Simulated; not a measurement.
# GeSb3Te: one candidate of a structure search, part 2 of 3

Aim: relax a trial structure of GeSb3Te and see where it ends.

DFT PBE, scalar-relativistic, plane waves, PAW.

## 3. Rough relaxation on the coarse mesh

input.yaml

```yaml
crystal:
  lattice:
    - [3.53261009, 2.03955339, 3.86951114]
    - [-3.53261009, 2.03955339, 3.86951114]
    - [0.0, -4.07910678, 3.86951114]
  atoms:
    - { symbol: Ge, position: [0.5, 0.5, 0.5] }
    - { symbol: Sb, position: [0.5, 0.5, 0.0] }
    - { symbol: Sb, position: [0.0, 0.5, 0.5] }
    - { symbol: Sb, position: [0.5, 0.0, 0.5] }
    - { symbol: Te, position: [0.0, 0.0, 0.0] }
basis:
  ecutwfc: 420
kpoints:
  mp_grid: { grid: [3, 3, 3] }
hamiltonian:
  xc: pbe
scf:
  occupations: { method: gaussian, width: 0.1 }
  lower_state_search: "off"
output:
  forces: true
  stress: true
  eigenvalues: true
relax:
  adjacent_minimum: "off"
  f_tol: 0.04
  max_steps: 70
  cell: { stress_tol: 0.4 }
```

Command:

```console
$ dft run input.yaml --threads 1 --pin off --max-ram 2560MiB --backend cpu --events-out ev --progress --plain --runs-dir out
```

What it wrote:

```text
Warning: RAYON_NUM_THREADS=1 ignored (pool sized by the plan → 1); use --threads N
Engine: dft, x86_64-unknown-linux-gnu
Pseudopotentials: kind: paw
Pseudopotential: Ge, paw, valence charge 14, recommended cutoff 420 eV (normal), Ge.paw
Pseudopotential: Sb, paw, valence charge 15, recommended cutoff 420 eV (normal), Sb.paw
Pseudopotential: Te, paw, valence charge 16, recommended cutoff 420 eV (normal), Te.paw
Functional definition: PBE
  parameter kappa = 0.804
  parameter beta = 0.06672455060314922
  exchange = pbe_x(kappa = kappa, mu = beta*pi^2/3)
  correlation = pbe_c(beta = beta)
Crystal: 5 atoms, lattice volume = 167.278 Å³
Basis set: ecut = 420 eV, 3301 PW (Γ), exchange–correlation on 80×80×80 points (8 copies of the dense FFT grid, shifted against one another)
Bands: 45, of which v1, the nominal top of the filled ones, is band 38 counted from 1 (37 counted from 0)
Symmetry: 12 space group operations
Space group: R-3m (ITA 166), of the structure as read, at distance tolerance 5.5e-5 Å
k-points: 6 of 27
Non-local potential: Ge, projectors of the file, l = 0: 2, l = 1: 2, l = 2: 3, l = 3: 1
Non-local potential: Sb, projectors of the file, l = 0: 2, l = 1: 2, l = 2: 2, l = 3: 2
Non-local potential: Te, projectors of the file, l = 0: 2, l = 1: 2, l = 2: 2, l = 3: 2
PAW form: soft (Blöchl's): semilocal exchange-correlation on the pseudo side does not see the compensation charge
PAW one-centre angular grid: Ge, 590 points (default); XC on 64 Gauss nodes
PAW one-centre angular grid: Sb, 590 points (default); XC on 64 Gauss nodes
PAW one-centre angular grid: Te, 590 points (default); XC on 64 Gauss nodes
Initial density: superposition of atomic densities (neutral atoms: chi_scale 0, normalization atom), corrected by the library's trained network
Initial wavefunctions: pseudopotential atomic-orbital guess
Functional: x = pbe(κ = 0.804, μ = 0.2195149727645171), c = pbe(β = 0.06672455060314922)
SCF iter   1: F=—  HF=-30726.185650 eV  |F-HF|=—  |Δ(HF+E_count)|=         —  Δρ=6.53e-3  dr2=3.70e-1  ethr=1.77e-3  ⟨swp⟩=9.0  Hψ=1104  notcnv=0
preconditioner: auto → LDOS  [insulator: Δε(μ)=0.251 eV  Ē_g=7.269 eV  σ=0.100 eV  W_gap=0.55  n_scr=32 (ndim 8)  ℏωp=14.4 eV  f_vac=0.021  D(μ)=9.18/eV (n_scr^D=92)  ε∞_Penn≈4.9  β→1.0]
SCF iter   2: F=—  HF=-30726.126749 eV  |F-HF|=—  |Δ(HF+E_count)|=   5.89e-2  Δρ=2.69e-3  dr2=4.09e-2  ethr=4.93e-4  ⟨swp⟩=1.8  Hψ=330  notcnv=0  defer=11
SCF iter   3: F=—  HF=-30726.122490 eV  |F-HF|=—  |Δ(HF+E_count)|=   4.26e-3  Δρ=1.25e-3  dr2=6.04e-3  ethr=5.46e-5  ⟨swp⟩=2.0  Hψ=354  notcnv=0  defer=11
SCF iter   4: F=—  HF=-30726.121190 eV  |F-HF|=—  |Δ(HF+E_count)|=   1.30e-3  Δρ=4.66e-4  dr2=3.64e-4  ethr=8.05e-6  ⟨swp⟩=2.3  Hψ=392  notcnv=0  defer=11
SCF iter   5: F=—  HF=-30726.120918 eV  |F-HF|=—  |Δ(HF+E_count)|=   2.72e-4  Δρ=1.34e-4  dr2=3.18e-5  ethr=4.85e-7  ⟨swp⟩=2.0  Hψ=360  notcnv=0  defer=11
SCF iter   6: F=—  HF=-30726.120930 eV  |F-HF|=—  |Δ(HF+E_count)|=   1.19e-5  Δρ=4.73e-5  dr2=6.45e-6  ethr=4.23e-8  ⟨swp⟩=3.0  Hψ=505  notcnv=0  defer=11
SCF iter   7: F=—  HF=-30726.120931 eV  |F-HF|=—  |Δ(HF+E_count)|=   9.15e-7  Δρ=1.06e-5  dr2=1.86e-7  ethr=8.60e-9  ⟨swp⟩=2.0  Hψ=362  notcnv=0  defer=11
SCF iter   8: F=-30726.120931 eV  HF=-30726.120931 eV  |F-HF|=1.84e-9  |Δ(HF+E_count)|=   1.45e-7  Δρ=2.13e-6  dr2=1.04e-8  ethr=1.33e-10  ⟨swp⟩=11.3  Hψ=1215  notcnv=0
SCF 1 converged in 8 iterations: F = -30726.120931 eV  dr2 = 1.04e-8
relax step   1: F+E_penalty+E_count = -30726.12093087 eV  Δ(F+E_penalty+E_count) = +0.000e0 eV  max|allowed force component| = 1.214e-28 eV/Å  Δτ_max = 0.0000 Å  P = -2.932 GPa  Ω = 167.278 Å³  (8 SCF iters, dr2 threshold 1.00e-7 eV, accepted)
Crystal: 5 atoms, lattice volume = 154.452 Å³
Basis set: ecut = 420 eV, 3049 PW (Γ), exchange–correlation on 80×80×80 points (8 copies of the dense FFT grid, shifted against one another)
Initial density: handed on by an earlier stage of this run
Initial wavefunctions: those handed on with the density
iter 1 solved again at ethr=4.73e-5 eV; its pass at ethr=3.10e-3 eV (dr2=3.55e-2 eV) is discarded
SCF iter   1: F=—  HF=-30726.367354 eV  |F-HF|=—  |Δ(HF+E_count)|=         —  Δρ=2.53e-3  dr2=3.34e-2  ethr=4.73e-5  ⟨swp⟩=2.0  Hψ=1467  notcnv=0
preconditioner: auto → LDOS  [metal: Δε(μ)=0.024 eV  Ē_g=7.660 eV  σ=0.100 eV  W_gap=0.13  n_scr=38 (ndim 8)  ℏωp=14.9 eV  f_vac=0.013  D(μ)=11.94/eV (n_scr^D=142)  β→1.0]
SCF iter   2: F=—  HF=-30726.362716 eV  |F-HF|=—  |Δ(HF+E_count)|=   4.64e-3  Δρ=1.03e-3  dr2=5.28e-3  ethr=4.45e-5  ⟨swp⟩=1.2  Hψ=271  notcnv=0
SCF iter   3: F=—  HF=-30726.362707 eV  |F-HF|=—  |Δ(HF+E_count)|=   8.34e-6  Δρ=4.34e-4  dr2=9.97e-4  ethr=7.04e-6  ⟨swp⟩=1.3  Hψ=302  notcnv=0
SCF iter   4: F=—  HF=-30726.362647 eV  |F-HF|=—  |Δ(HF+E_count)|=   5.99e-5  Δρ=2.21e-4  dr2=1.33e-4  ethr=1.33e-6  ⟨swp⟩=2.3  Hψ=415  notcnv=0
SCF iter   5: F=—  HF=-30726.362595 eV  |F-HF|=—  |Δ(HF+E_count)|=   5.25e-5  Δρ=1.02e-4  dr2=3.47e-5  ethr=1.77e-7  ⟨swp⟩=2.5  Hψ=469  notcnv=0
SCF iter   6: F=—  HF=-30726.362589 eV  |F-HF|=—  |Δ(HF+E_count)|=   5.60e-6  Δρ=4.69e-5  dr2=7.30e-6  ethr=4.62e-8  ⟨swp⟩=2.0  Hψ=370  notcnv=0
SCF iter   7: F=—  HF=-30726.362587 eV  |F-HF|=—  |Δ(HF+E_count)|=   2.23e-6  Δρ=1.53e-5  dr2=5.19e-7  ethr=9.73e-9  ⟨swp⟩=2.0  Hψ=375  notcnv=0
SCF iter   8: F=-30726.362587 eV  HF=-30726.362587 eV  |F-HF|=8.69e-9  |Δ(HF+E_count)|=   2.46e-7  Δρ=3.75e-6  dr2=3.31e-8  ethr=6.67e-10  ⟨swp⟩=6.3  Hψ=981  notcnv=0
SCF 2 converged in 8 iterations: F = -30726.362587 eV  dr2 = 3.31e-8
relax step   2: F+E_penalty+E_count = -30726.36258722 eV  Δ(F+E_penalty+E_count) = -2.417e-1 eV  max|allowed force component| = 2.961e-28 eV/Å  Δτ_max = 0.0000 Å  P = +0.842 GPa  Ω = 154.452 Å³  energy of the carried Pulay correction = +2.157e-3 eV  (8 SCF iters, dr2 threshold 5.00e-7 eV, accepted)
Crystal: 5 atoms, lattice volume = 153.543 Å³
Basis set: ecut = 420 eV, 2959 PW (Γ), exchange–correlation on 80×80×80 points (8 copies of the dense FFT grid, shifted against one another)
iter 1 solved again at ethr=2.16e-5 eV; its pass at ethr=3.10e-3 eV (dr2=1.62e-2 eV) is discarded
SCF iter   1: F=—  HF=-30726.471615 eV  |F-HF|=—  |Δ(HF+E_count)|=         —  Δρ=2.61e-3  dr2=1.57e-2  ethr=2.16e-5  ⟨swp⟩=1.8  Hψ=1550  notcnv=0
preconditioner: auto → LDOS  [metal: Δε(μ)=0.096 eV  Ē_g=7.748 eV  σ=0.100 eV  W_gap=0.49  n_scr=32 (ndim 8)  ℏωp=15.0 eV  f_vac=0.025  D(μ)=7.42/eV (n_scr^D=56)  β→1.0]
SCF iter   2: F=—  HF=-30726.467840 eV  |F-HF|=—  |Δ(HF+E_count)|=   3.78e-3  Δρ=8.92e-4  dr2=1.00e-3  ethr=2.10e-5  ⟨swp⟩=2.0  Hψ=344  notcnv=0
SCF iter   3: F=—  HF=-30726.468175 eV  |F-HF|=—  |Δ(HF+E_count)|=   3.35e-4  Δρ=2.80e-4  dr2=2.09e-4  ethr=1.34e-6  ⟨swp⟩=2.0  Hψ=495  notcnv=0
SCF iter   4: F=—  HF=-30726.468183 eV  |F-HF|=—  |Δ(HF+E_count)|=   7.35e-6  Δρ=1.56e-4  dr2=2.75e-5  ethr=2.79e-7  ⟨swp⟩=2.0  Hψ=494  notcnv=0
SCF iter   5: F=—  HF=-30726.468171 eV  |F-HF|=—  |Δ(HF+E_count)|=   1.17e-5  Δρ=3.68e-5  dr2=3.31e-6  ethr=3.67e-8  ⟨swp⟩=2.0  Hψ=493  notcnv=0
SCF iter   6: F=—  HF=-30726.468170 eV  |F-HF|=—  |Δ(HF+E_count)|=   5.97e-7  Δρ=1.35e-5  dr2=7.11e-7  ethr=6.67e-10  ⟨swp⟩=7.2  Hψ=1110  notcnv=0
SCF iter   7: F=-30726.468170 eV  HF=-30726.468170 eV  |F-HF|=1.15e-8  |Δ(HF+E_count)|=   1.71e-8  Δρ=4.39e-6  dr2=5.47e-8  ethr=6.67e-10  ⟨swp⟩=4.2  Hψ=846  notcnv=0
SCF 3 converged in 7 iterations: F = -30726.468170 eV  dr2 = 5.47e-8
relax step   3: F+E_penalty+E_count = -30726.46817033 eV  Δ(F+E_penalty+E_count) = -1.056e-1 eV  max|allowed force component| = 6.858e-29 eV/Å  Δτ_max = 0.0000 Å  P = +2.274 GPa  Ω = 153.543 Å³  energy of the carried Pulay correction = +2.327e-3 eV  (7 SCF iters, dr2 threshold 5.00e-7 eV, accepted)
Crystal: 5 atoms, lattice volume = 159.343 Å³
Basis set: ecut = 420 eV, 3081 PW (Γ), exchange–correlation on 80×80×80 points (8 copies of the dense FFT grid, shifted against one another)
iter 1 solved again at ethr=7.44e-6 eV; its pass at ethr=3.10e-3 eV (dr2=5.58e-3 eV) is discarded
SCF iter   1: F=—  HF=-30726.565380 eV  |F-HF|=—  |Δ(HF+E_count)|=         —  Δρ=1.61e-3  dr2=5.89e-3  ethr=7.44e-6  ⟨swp⟩=2.0  Hψ=1602  notcnv=0
preconditioner: auto → LDOS  [insulator: Δε(μ)=0.147 eV  Ē_g=7.641 eV  σ=0.100 eV  W_gap=0.63  n_scr=32 (ndim 8)  ℏωp=14.7 eV  f_vac=0.054  D(μ)=4.92/eV (n_scr^D=32)  ε∞_Penn≈4.7  β→1.0]
SCF iter   2: F=—  HF=-30726.564689 eV  |F-HF|=—  |Δ(HF+E_count)|=   6.91e-4  Δρ=4.27e-4  dr2=3.98e-4  ethr=7.44e-6  ⟨swp⟩=2.0  Hψ=342  notcnv=0
SCF iter   3: F=—  HF=-30726.564721 eV  |F-HF|=—  |Δ(HF+E_count)|=   3.25e-5  Δρ=1.50e-4  dr2=4.78e-5  ethr=5.31e-7  ⟨swp⟩=2.0  Hψ=494  notcnv=0
SCF iter   4: F=—  HF=-30726.564715 eV  |F-HF|=—  |Δ(HF+E_count)|=   5.99e-6  Δρ=3.43e-5  dr2=2.85e-6  ethr=6.37e-8  ⟨swp⟩=2.0  Hψ=494  notcnv=0
SCF iter   5: F=-30726.564715 eV  HF=-30726.564715 eV  |F-HF|=4.76e-7  |Δ(HF+E_count)|=   3.85e-7  Δρ=1.41e-5  dr2=4.11e-7  ethr=6.67e-10  ⟨swp⟩=7.2  Hψ=1248  notcnv=0
SCF 4 converged in 5 iterations: F = -30726.564715 eV  dr2 = 4.11e-7
relax step   4: F+E_penalty+E_count = -30726.56471460 eV  Δ(F+E_penalty+E_count) = -9.654e-2 eV  max|allowed force component| = 5.593e-29 eV/Å  Δτ_max = 0.0000 Å  P = +1.195 GPa  Ω = 159.343 Å³  energy of the carried Pulay correction = +1.342e-3 eV  (5 SCF iters, dr2 threshold 5.00e-7 eV, accepted)
Crystal: 5 atoms, lattice volume = 165.825 Å³
Basis set: ecut = 420 eV, 3261 PW (Γ), exchange–correlation on 80×80×80 points (8 copies of the dense FFT grid, shifted against one another)
iter 1 solved again at ethr=1.21e-5 eV; its pass at ethr=3.10e-3 eV (dr2=9.04e-3 eV) is discarded
SCF iter   1: F=—  HF=-30726.576650 eV  |F-HF|=—  |Δ(HF+E_count)|=         —  Δρ=1.12e-3  dr2=9.14e-3  ethr=1.21e-5  ⟨swp⟩=2.0  Hψ=1380  notcnv=0
preconditioner: auto → LDOS  [insulator: Δε(μ)=0.161 eV  Ē_g=7.472 eV  σ=0.100 eV  W_gap=0.65  n_scr=50 (ndim 8)  ℏωp=14.4 eV  f_vac=0.071  D(μ)=4.43/eV (n_scr^D=20)  ε∞_Penn≈4.7  β→1.0]
SCF iter   2: F=—  HF=-30726.574884 eV  |F-HF|=—  |Δ(HF+E_count)|=   1.77e-3  Δρ=3.46e-4  dr2=2.01e-4  ethr=1.21e-5  ⟨swp⟩=2.0  Hψ=322  notcnv=0
SCF iter   3: F=—  HF=-30726.574886 eV  |F-HF|=—  |Δ(HF+E_count)|=   2.03e-6  Δρ=1.02e-4  dr2=4.29e-5  ethr=2.68e-7  ⟨swp⟩=2.0  Hψ=382  notcnv=0
SCF iter   4: F=—  HF=-30726.574879 eV  |F-HF|=—  |Δ(HF+E_count)|=   7.61e-6  Δρ=3.85e-5  dr2=2.87e-6  ethr=5.71e-8  ⟨swp⟩=2.0  Hψ=374  notcnv=0
SCF iter   5: F=—  HF=-30726.574878 eV  |F-HF|=—  |Δ(HF+E_count)|=   1.02e-6  Δρ=1.54e-5  dr2=5.27e-7  ethr=6.67e-10  ⟨swp⟩=7.5  Hψ=1260  notcnv=0
SCF iter   6: F=-30726.574878 eV  HF=-30726.574878 eV  |F-HF|=1.33e-8  |Δ(HF+E_count)|=   3.22e-8  Δρ=5.22e-6  dr2=6.82e-8  ethr=6.67e-10  ⟨swp⟩=4.7  Hψ=887  notcnv=0
SCF 5 converged in 6 iterations: F = -30726.574878 eV  dr2 = 6.82e-8
relax step   5: F+E_penalty+E_count = -30726.57487758 eV  Δ(F+E_penalty+E_count) = -1.016e-2 eV  max|allowed force component| = 3.228e-28 eV/Å  Δτ_max = 0.0000 Å  P = -0.617 GPa  Ω = 165.825 Å³  energy of the carried Pulay correction = +2.710e-4 eV  (6 SCF iters, dr2 threshold 5.00e-7 eV, accepted)
Crystal: 5 atoms, lattice volume = 164.211 Å³
Basis set: ecut = 420 eV, 3201 PW (Γ), exchange–correlation on 80×80×80 points (8 copies of the dense FFT grid, shifted against one another)
iter 1 solved again at ethr=7.93e-7 eV; its pass at ethr=3.10e-3 eV (dr2=5.95e-4 eV) is discarded
SCF iter   1: F=—  HF=-30726.581201 eV  |F-HF|=—  |Δ(HF+E_count)|=         —  Δρ=2.85e-4  dr2=5.84e-4  ethr=7.93e-7  ⟨swp⟩=2.0  Hψ=1474  notcnv=0
preconditioner: auto → LDOS  [insulator: Δε(μ)=0.162 eV  Ē_g=7.526 eV  σ=0.100 eV  W_gap=0.62  n_scr=44 (ndim 8)  ℏωp=14.5 eV  f_vac=0.070  D(μ)=4.02/eV (n_scr^D=20)  ε∞_Penn≈4.7  β→1.0]
SCF iter   2: F=—  HF=-30726.581074 eV  |F-HF|=—  |Δ(HF+E_count)|=   1.27e-4  Δρ=1.41e-4  dr2=3.58e-5  ethr=7.79e-7  ⟨swp⟩=2.0  Hψ=335  notcnv=0
SCF iter   3: F=—  HF=-30726.581061 eV  |F-HF|=—  |Δ(HF+E_count)|=   1.30e-5  Δρ=4.31e-5  dr2=8.71e-6  ethr=4.78e-8  ⟨swp⟩=3.0  Hψ=498  notcnv=0
SCF iter   4: F=-30726.581060 eV  HF=-30726.581060 eV  |F-HF|=4.50e-7  |Δ(HF+E_count)|=   1.03e-6  Δρ=1.63e-5  dr2=3.29e-7  ethr=6.67e-10  ⟨swp⟩=5.5  Hψ=1369  notcnv=0
SCF 6 converged in 4 iterations: F = -30726.581060 eV  dr2 = 3.29e-7
relax step   6: F+E_penalty+E_count = -30726.58105998 eV  Δ(F+E_penalty+E_count) = -6.182e-3 eV  max|allowed force component| = 3.366e-28 eV/Å  Δτ_max = 0.0000 Å  P = -0.058 GPa  Ω = 164.211 Å³  energy of the carried Pulay correction = +5.360e-4 eV  (4 SCF iters, dr2 threshold 5.00e-7 eV, accepted)
Initial wavefunctions: pseudopotential atomic-orbital guess (no wavefunctions were taken with the density)
iter 1 solved again at ethr=5.39e-7 eV; its pass at ethr=3.10e-3 eV (dr2=4.04e-4 eV) is discarded
SCF iter   1: F=—  HF=-30726.570829 eV  |F-HF|=—  |Δ(HF+E_count)|=         —  Δρ=1.06e-3  dr2=5.54e-5  ethr=5.39e-7  ⟨swp⟩=3.2  Hψ=1770  notcnv=0
preconditioner: auto → LDOS  [insulator: Δε(μ)=0.165 eV  Ē_g=7.527 eV  σ=0.100 eV  W_gap=0.63  n_scr=44 (ndim 8)  ℏωp=14.5 eV  f_vac=0.072  D(μ)=4.04/eV (n_scr^D=20)  ε∞_Penn≈4.7  β→1.0]
SCF iter   2: F=—  HF=-30726.585455 eV  |F-HF|=—  |Δ(HF+E_count)|=   1.46e-2  Δρ=5.50e-5  dr2=5.49e-6  ethr=7.38e-8  ⟨swp⟩=2.8  Hψ=382  notcnv=0
SCF iter   3: F=—  HF=-30726.585447 eV  |F-HF|=—  |Δ(HF+E_count)|=   7.73e-6  Δρ=3.74e-5  dr2=1.89e-6  ethr=7.31e-9  ⟨swp⟩=2.7  Hψ=473  notcnv=0
SCF iter   4: F=—  HF=-30726.585448 eV  |F-HF|=—  |Δ(HF+E_count)|=   7.25e-7  Δρ=8.72e-6  dr2=2.03e-7  ethr=2.52e-9  ⟨swp⟩=2.0  Hψ=373  notcnv=0
SCF iter   5: F=—  HF=-30726.585448 eV  |F-HF|=—  |Δ(HF+E_count)|=   1.57e-7  Δρ=3.16e-6  dr2=3.91e-8  ethr=2.71e-10  ⟨swp⟩=2.0  Hψ=494  notcnv=0
SCF iter   6: F=-30726.585448 eV  HF=-30726.585448 eV  |F-HF|=5.46e-10  |Δ(HF+E_count)|=   2.92e-9  Δρ=6.64e-7  dr2=9.42e-10  ethr=4.27e-12  ⟨swp⟩=5.2  Hψ=1244  notcnv=0
SCF 7 converged in 6 iterations: F = -30726.585448 eV  dr2 = 9.42e-10
relax step   7: F+E_penalty+E_count = -30726.58544807 eV  Δ(F+E_penalty+E_count) = -4.388e-3 eV  max|allowed force component| = 2.828e-28 eV/Å  Δτ_max = 0.0000 Å  P = +0.019 GPa  Ω = 164.211 Å³  stress off target by 1.47e-1 GPa  SCF on the basis re-selected at this cell (its energy is not comparable with the rows above)  (6 SCF iters)
basis re-selected at this cell: Δ(F+E_penalty+E_count) = -4.388e-3 eV, ΔP = +0.077 GPa vs the last step (what re-selecting the basis moved, of the pressure what is left beyond the Pulay correction that the steps carried, after the strain that the cell walked since its last selection, with what the two solves' SCF thresholds leave and, on support functions, any second-order correction that the steps lacked; it is no measure of the basis error at this ecutwfc). This SCF's stress stands 1.47e-1 GPa from its target on what of the cell is left free (relax.cell.stress_tol is 4.00e-1 GPa) and its largest allowed force component is 2.83e-28 eV/Å (relax.f_tol is 4.00e-2 eV/Å): within both
SCF converged after 6 iterations
Free energy (F): -30726.585448 eV
Harris-Foulkes:  -30726.585448 eV  (|F-HF|=5.46e-10)
Internal energy: -30726.565283 eV  (E = F + TS)
E sigma→0 (E₀):  -30726.575365 eV
Entropy (-TS):   -0.020165 eV (-4.033 meV/atom)
Fermi energy:    7.443365 eV
--- Per-component energies (eV) ---
  E_band       = -1029.448677
  E_kinetic    = 907.387331
  E_local      = -9393.917902  (includes V_loc(G=0)·N_el)
  E_nonlocal   = 1189.180375
  E_hartree    = 4443.118143
  E_xc         = -613.046722
  E_vxc        = -454.212495  (∫ρ·V_xc dr)
  E_paw        = -20401.504698  (= ΣΔE_a)
  E_vpaw       = -2164.122314  (= ΣTr[D̂ρ^β])
  E_aug_tail   = 0.000145  (compensation charges beyond the density's cutoff)
  E_ewald      = -6857.781956
  E_smearing   = -0.020165  (= −TS)
  E_closure    = 0.000000  (closes the sum)
  Σ components = -30726.585448   (vs F -30726.585448, Δ=0.00e0)
--- Forces (eV/Å), atoms counted from 1 ---
  atom   1  Ge     0.00000000    -0.00000000    -0.00000000
  atom   2  Sb    -0.00000000     0.00000000     0.00000000
  atom   3  Sb     0.00000000    -0.00000000    -0.00000000
  atom   4  Sb     0.00000000     0.00000000    -0.00000000
  atom   5  Te     0.00000000     0.00000000     0.00000000
  max |Σ_I F_I| component: 6.05e-28 eV/Å
--- Stress (GPa, compression-positive) ---
       -0.044327      -0.000000       0.000000
       -0.000000      -0.044327       0.000000
        0.000000       0.000000       0.147112
  P = ⅓ Tr σ = 0.0195 GPa (0.195 kbar)
--- Band table (eV; the first three rows and the last of 6) ---
  k-point 0: bands = ["-29.2018", "-29.2018", "-29.0554", "-29.0554", "-29.0102", "-21.5185", "-21.5175", "-21.5175", "-21.4694", "-21.4694", "-21.4308", "-21.3959", "-21.3959", "-21.3834", "-21.3759", "-21.3597", "-21.3433", "-21.3433", "-21.3119", "-21.3119", "-16.4211", "-16.4180", "-16.4180", "-16.3867", "-16.3867", "-4.5943", "-2.1328", "-0.2238", "-0.2238", "2.0960", "2.1968", "2.8401", "2.8401", "5.4089", "5.5978", "5.5978", "6.6595", "9.1980", "9.1980", "10.0414", "10.8031", "11.2301", "11.2301", "12.4433", "12.4433"]
  k-point 1: bands = ["-29.2018", "-29.2017", "-29.0554", "-29.0554", "-29.0102", "-21.5165", "-21.5057", "-21.4970", "-21.4787", "-21.4702", "-21.4476", "-21.3954", "-21.3915", "-21.3809", "-21.3746", "-21.3520", "-21.3507", "-21.3442", "-21.3247", "-21.3138", "-16.4216", "-16.4191", "-16.4181", "-16.3869", "-16.3868", "-4.0902", "-2.7896", "-1.1867", "-0.4098", "1.4404", "3.2527", "3.8380", "5.0619", "5.2657", "5.6862", "6.2482", "7.1088", "7.3504", "7.5802", "9.5284", "9.9602", "11.0982", "11.3562", "11.9808", "12.6291"]
  k-point 2: bands = ["-29.2018", "-29.2017", "-29.0554", "-29.0554", "-29.0102", "-21.5164", "-21.5056", "-21.4970", "-21.4788", "-21.4701", "-21.4476", "-21.3950", "-21.3916", "-21.3810", "-21.3742", "-21.3520", "-21.3504", "-21.3435", "-21.3248", "-21.3140", "-16.4220", "-16.4199", "-16.4187", "-16.3870", "-16.3870", "-3.9777", "-2.4758", "-1.6700", "-0.7166", "1.0285", "3.9728", "4.0858", "4.3318", "5.3747", "6.5024", "6.7808", "7.1284", "7.6221", "7.6693", "9.2444", "9.9055", "10.9835", "11.1622", "11.6547", "12.4901"]
  k-point 5: bands = ["-29.2018", "-29.2017", "-29.0554", "-29.0554", "-29.0102", "-21.5164", "-21.5055", "-21.4969", "-21.4787", "-21.4701", "-21.4477", "-21.3950", "-21.3912", "-21.3813", "-21.3738", "-21.3517", "-21.3495", "-21.3435", "-21.3252", "-21.3140", "-16.4224", "-16.4201", "-16.4200", "-16.3872", "-16.3872", "-3.7132", "-2.6974", "-1.7084", "-0.6694", "0.2954", "3.9085", "4.1515", "5.1615", "5.9110", "6.1472", "6.5741", "7.4154", "7.8001", "8.2273", "9.4423", "10.1839", "10.5433", "11.0561", "11.1602", "11.6384"]
--- Relaxed structure (6 steps of the walk, 6 accepted, 1 SCFs on fresh bases) ---
  F+E_penalty+E_count = -30726.58544807 eV   max|allowed force component| = 2.828e-28 eV/Å   (the final SCF, on the basis selected at the relaxed cell)
  cell:  # Å, volume = 164.2108 Å³
    - [3.2966582127371606, 1.9033265065499905, 4.361773557602836]
    - [-3.2966582127371606, 1.9033265065499905, 4.361773557602836]
    - [-7.562013282054641e-34, -3.80665301309998, 4.361773557602836]
  atoms:
    - { symbol: Ge, position: [0.49999999999999994, 0.49999999999999994, 0.49999999999999994] }
    - { symbol: Sb, position: [0.4999999999999999, 0.4999999999999999, 0.0] }
    - { symbol: Sb, position: [0.0, 0.49999999999999994, 0.4999999999999999] }
    - { symbol: Sb, position: [0.49999999999999994, 0.0, 0.4999999999999999] }
    - { symbol: Te, position: [3.136095415590849e-34, 2.285945829911296e-34, 3.7379360379772344e-34] }
```

Wall time 30 s (1 thread of Intel Xeon at 2.70GHz, shared host); peak memory 0.47 GiB.

Step by step:

```
step  E - E(step 1) (eV/cell)  largest force component (eV/Å)  pressure (GPa)  volume (Å³)
   1                   0.0000                          0.0000           -2.93       167.28
   2                  -0.2417                          0.0000            0.84       154.45
   3                  -0.3472                          0.0000            2.27       153.54
   4                  -0.4438                          0.0000            1.19       159.34
   5                  -0.4539                          0.0000           -0.62       165.82
   6                  -0.4601                          0.0000           -0.06       164.21
   7                  -0.4645                          0.0000            0.02       164.21
```

Step 1 is the start. Step 7 repeats the geometry before it on a plane-wave basis chosen anew for that cell, so its energy need not be comparable with the rows above.

Lengths and angles in the start's conventional setting:

|  | before | after | change |
| --- | --- | --- | --- |
| a (Å) | 7.065 | 6.593 | -6.7 % |
| b (Å) | 7.065 | 6.593 | -6.7 % |
| c (Å) | 11.609 | 13.085 | +12.7 % |
| volume (Å³/atom) | 33.46 | 32.84 | -1.8 % |
| shortest distance (Å) | 2.811 | 2.895 | +3.0 % |
| space group (0.01 Å) | R-3m | R-3m | same |

Forces and stress were held to the start's 12 operations: a distortion of lower symmetry was not tested.

(Part 2 of 3 ends here.)
